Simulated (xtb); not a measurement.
**doublet CH10AlNSi+: levels of theory compared**

Aim: a comparison of 3 runs (GFN2-xTB, GFN0-xTB, GFN1-xTB) of doublet CH10AlNSi+. 

Program for the calculation: xtb 6.7.1.

16 further runs of the same task are left out: 16 set aside as unsound or not needed.

### Step 1. The system as given

The species is CH10AlNSi+ (14 atoms), meant as a doublet with charge +1. As SMILES of the parent species, `C[NH+]([AlH3-])[SiH3]`. The shape comes from GFN2-xTB, which is rough for such elements, and wasn't checked as a minimum. That shape belongs to the parent species and isn't relaxed for this state.

Bond lengths: C1–N2 1.459 Å, N2–Al3 2.052 Å, N2–Si4 1.777 Å, C1–H5 1.094 Å, C1–H6 1.088 Å, C1–H7 1.092 Å, N2–H8 1.018 Å, Al3–H9 1.580 Å, Al3–H10 1.572 Å, Al3–H11 1.572 Å, Si4–H12 1.456 Å, Si4–H13 1.457 Å, Si4–H14 1.469 Å. Some angles: C1–N2–Al3 104.2°, C1–N2–Si4 115.9°, Al3–N2–Si4 117.8°, C1–N2–H8 108.3°, Al3–N2–H8 98.7°, Si4–N2–H8 110.3°, N2–C1–H5 109.2°, N2–C1–H6 109.0°, N2–C1–H7 112.3°, N2–Al3–H9 96.9°.

### Step 2. Energy and forces at GFN2-xTB (run 1)

input.xyz reads:

```xyz
14
start
C     -0.59370     1.26055    -0.41948
N     -0.36947    -0.04611     0.19083
Al     1.38487     0.17993     1.23183
Si    -0.51391    -1.44637    -0.89423
H     -0.26426     2.04195     0.27114
H      0.00809     1.33851    -1.32258
H     -1.64167     1.42277    -0.67801
H     -1.00503    -0.14343     0.98035
H      0.85537     1.24780     2.26845
H      2.32143     0.69622     0.07912
H      1.55090    -1.29922     1.73599
H     -0.54848    -2.61380    -0.02548
H      0.60774    -1.36661    -1.82003
H     -1.79187    -1.27220    -1.59790
```

Launch:

```sh
xtb input.xyz --gfn 2 --chrg 1 --uhf 1 --grad --json -P 1 > out.txt
```

The log of the run:

```text
* xtb version 6.7.1
[...]
          :  # basis functions                  38          :
[...]
          :  # electrons                        25          :
[...]
          :  Hamiltonian                  GFN2-xTB          :
[...]
          :  net charge                          1          :
          :  unpaired electrons                  1          :
[...]
   *** convergence criteria satisfied after 20 iterations ***
[...]
         ::                     SUMMARY                     ::
         :::::::::::::::::::::::::::::::::::::::::::::::::::::
         :: total energy             -12.519077970552 Eh    ::
         :: gradient norm              0.034025091114 Eh/a0 ::
         :: HOMO-LUMO gap              5.566016070013 eV    ::
         ::.................................................::
         :: SCC energy               -12.654328653085 Eh    ::
         :: -> isotropic ES            0.122903802940 Eh    ::
         :: -> anisotropic ES         -0.001716582086 Eh    ::
         :: -> anisotropic XC          0.000406864779 Eh    ::
         :: -> dispersion             -0.007290696622 Eh    ::
         :: repulsion energy           0.135250682532 Eh    ::
         :: add. restraining           0.000000000000 Eh    ::
         :: total charge               1.000000000407 e     ::
         :::::::::::::::::::::::::::::::::::::::::::::::::::::
[...]
        13        1.4531           -0.5932679             -16.1436 (HOMO)
        14                         -0.3887206             -10.5776 (LUMO)
[...]
          | TOTAL ENERGY              -12.519077970552 Eh   |
          | GRADIENT NORM               0.034025091114 Eh/α |
          | HOMO-LUMO GAP               5.566016070013 eV   |
           -------------------------------------------------
[...]
```

Standard error:

```text
normal termination of xtb
```

Wall time 0.05 s (1 thread of Intel Xeon Platinum 8259CL at 2.50GHz (Skylake/Cascade Lake), shared host).

### Step 3. Energy and forces at GFN0-xTB (run 2)

coord reads:

```
$coord angs
    -0.5937000     1.2605500    -0.4194800  C
    -0.3694700    -0.0461100     0.1908300  N
     1.3848700     0.1799300     1.2318300  Al
    -0.5139100    -1.4463700    -0.8942300  Si
    -0.2642600     2.0419500     0.2711400  H
     0.0080900     1.3385100    -1.3225800  H
    -1.6416700     1.4227700    -0.6780100  H
    -1.0050300    -0.1434300     0.9803500  H
     0.8553700     1.2478000     2.2684500  H
     2.3214300     0.6962200     0.0791200  H
     1.5509000    -1.2992200     1.7359900  H
    -0.5484800    -2.6138000    -0.0254800  H
     0.6077400    -1.3666100    -1.8200300  H
    -1.7918700    -1.2722000    -1.5979000  H
$end
```

Launch:

```sh
xtb coord --gfn 0 --chrg 1 -u 1 --grad -P 1 > out.txt 2> xtb.err
```

The log of the run:

```text
* xtb version 6.7.1
[...]
          :  # basis functions                  48          :
[...]
          :  # electrons                        25          :
[...]
 Zeroth order Hamiltonian       ...        0 min,  0.001 sec (  9.594%)
[...]
         ::                     SUMMARY                     ::
         :::::::::::::::::::::::::::::::::::::::::::::::::::::
         :: total energy             -12.193962357111 Eh    ::
         :: gradient norm              0.050581079452 Eh/a0 ::
         :: HOMO-LUMO gap              5.862820594969 eV    ::
         ::.................................................::
         :: H0 energy                -13.554038170443 Eh    ::
         :: repulsion energy           0.145740376857 Eh    ::
         :: electrostat energy         1.229485253633 Eh    ::
         :: -> Gsolv                   0.000000000000 Eh    ::
         ::    -> Gsasa                0.000000000000 Eh    ::
         ::    -> Gshift               0.000000000000 Eh    ::
         :: dispersion energy         -0.003237691489 Eh    ::
         :: short-range corr.         -0.011912125668 Eh    ::
         :: add. restraining           0.000000000000 Eh    ::
         :: total charge               1.000000000000 e     ::
         :::::::::::::::::::::::::::::::::::::::::::::::::::::
[...]
        13        1.0000           -0.4483862             -12.2012 (HOMO)
        14                         -0.2329315              -6.3384 (LUMO)
[...]
          | TOTAL ENERGY              -12.193962357111 Eh   |
          | GRADIENT NORM               0.050581079452 Eh/α |
          | HOMO-LUMO GAP               5.862820594969 eV   |
           -------------------------------------------------
[...]
```

Standard error:

```text
normal termination of xtb
```

Run time: 0.046 s. Hardware: 1 thread of Intel Xeon Platinum 8259CL at 2.50GHz (Skylake/Cascade Lake), shared host.

### Step 4. Energy and gradient at GFN1-xTB (run 3)

input.inp reads:

```
$chrg 1
$spin 1
$end
```

in.coord reads:

```
$coord angs
    -0.5937000     1.2605500    -0.4194800  C
    -0.3694700    -0.0461100     0.1908300  N
     1.3848700     0.1799300     1.2318300  Al
    -0.5139100    -1.4463700    -0.8942300  Si
    -0.2642600     2.0419500     0.2711400  H
     0.0080900     1.3385100    -1.3225800  H
    -1.6416700     1.4227700    -0.6780100  H
    -1.0050300    -0.1434300     0.9803500  H
     0.8553700     1.2478000     2.2684500  H
     2.3214300     0.6962200     0.0791200  H
     1.5509000    -1.2992200     1.7359900  H
    -0.5484800    -2.6138000    -0.0254800  H
     0.6077400    -1.3666100    -1.8200300  H
    -1.7918700    -1.2722000    -1.5979000  H
$end
```

Launch:

```sh
xtb in.coord -I input.inp --gfn1 --grad -P 1 | tee run.log
```

The log of the run:

```text
* xtb version 6.7.1
[...]
          :  # basis functions                  48          :
[...]
          :  # electrons                        25          :
[...]
          :  Hamiltonian                  GFN1-xTB          :
[...]
          :  net charge                          1          :
          :  unpaired electrons                  1          :
[...]
   *** convergence criteria satisfied after 17 iterations ***
[...]
         ::                     SUMMARY                     ::
         :::::::::::::::::::::::::::::::::::::::::::::::::::::
         :: total energy             -13.360483590804 Eh    ::
         :: gradient norm              0.027760373086 Eh/a0 ::
         :: HOMO-LUMO gap              6.291451181303 eV    ::
         ::.................................................::
         :: SCC energy               -13.482281945111 Eh    ::
         :: -> electrostatic           0.099115359591 Eh    ::
         :: repulsion energy           0.126984715347 Eh    ::
         :: dispersion energy         -0.005186361041 Eh    ::
         :: halogen bond corr.         0.000000000000 Eh    ::
         :: add. restraining           0.000000000000 Eh    ::
         :: total charge               1.000000000000 e     ::
         :::::::::::::::::::::::::::::::::::::::::::::::::::::
[...]
        13        1.3863           -0.6196274             -16.8609 (HOMO)
        14                         -0.3884208             -10.5695 (LUMO)
[...]
          | TOTAL ENERGY              -13.360483590804 Eh   |
          | GRADIENT NORM               0.027760373086 Eh/α |
          | HOMO-LUMO GAP               6.291451181303 eV   |
           -------------------------------------------------
[...]
```

Standard error:

```text
normal termination of xtb
```

It took 0.054 s on 1 thread of Intel Xeon Platinum 8259CL at 2.50GHz (Skylake/Cascade Lake), shared host.

### Step 5. All runs side by side

```csv
run,level,energy (Eh),HOMO energy (eV),LUMO energy (eV),dispersion energy (kJ/mol),wall time
1,GFN2-xTB,-12.519078,-16.14,-10.58,-19.14,0.05 s
2,GFN0-xTB,-12.193962,-12.20,-6.34,-8.50,0.046 s
3,GFN1-xTB,-13.360484,-16.86,-10.57,-13.62,0.054 s
```

### Step 6. Results

| quantity | value |
| --- | --- |
| run 3: total energy | -13.36048 Eh |
| run 3: HOMO energy (partly filled) | -16.86 eV |
| run 3: LUMO energy | -10.57 eV |
| run 3: dispersion energy | -13.62 kJ/mol |
| run 3: largest force on an atom | 0.871 eV/Å |

Force-field and semi-empirical energies have zeros of their own, so their totals don't compare. All runs together took 0.15 s, the longest 0.054 s.
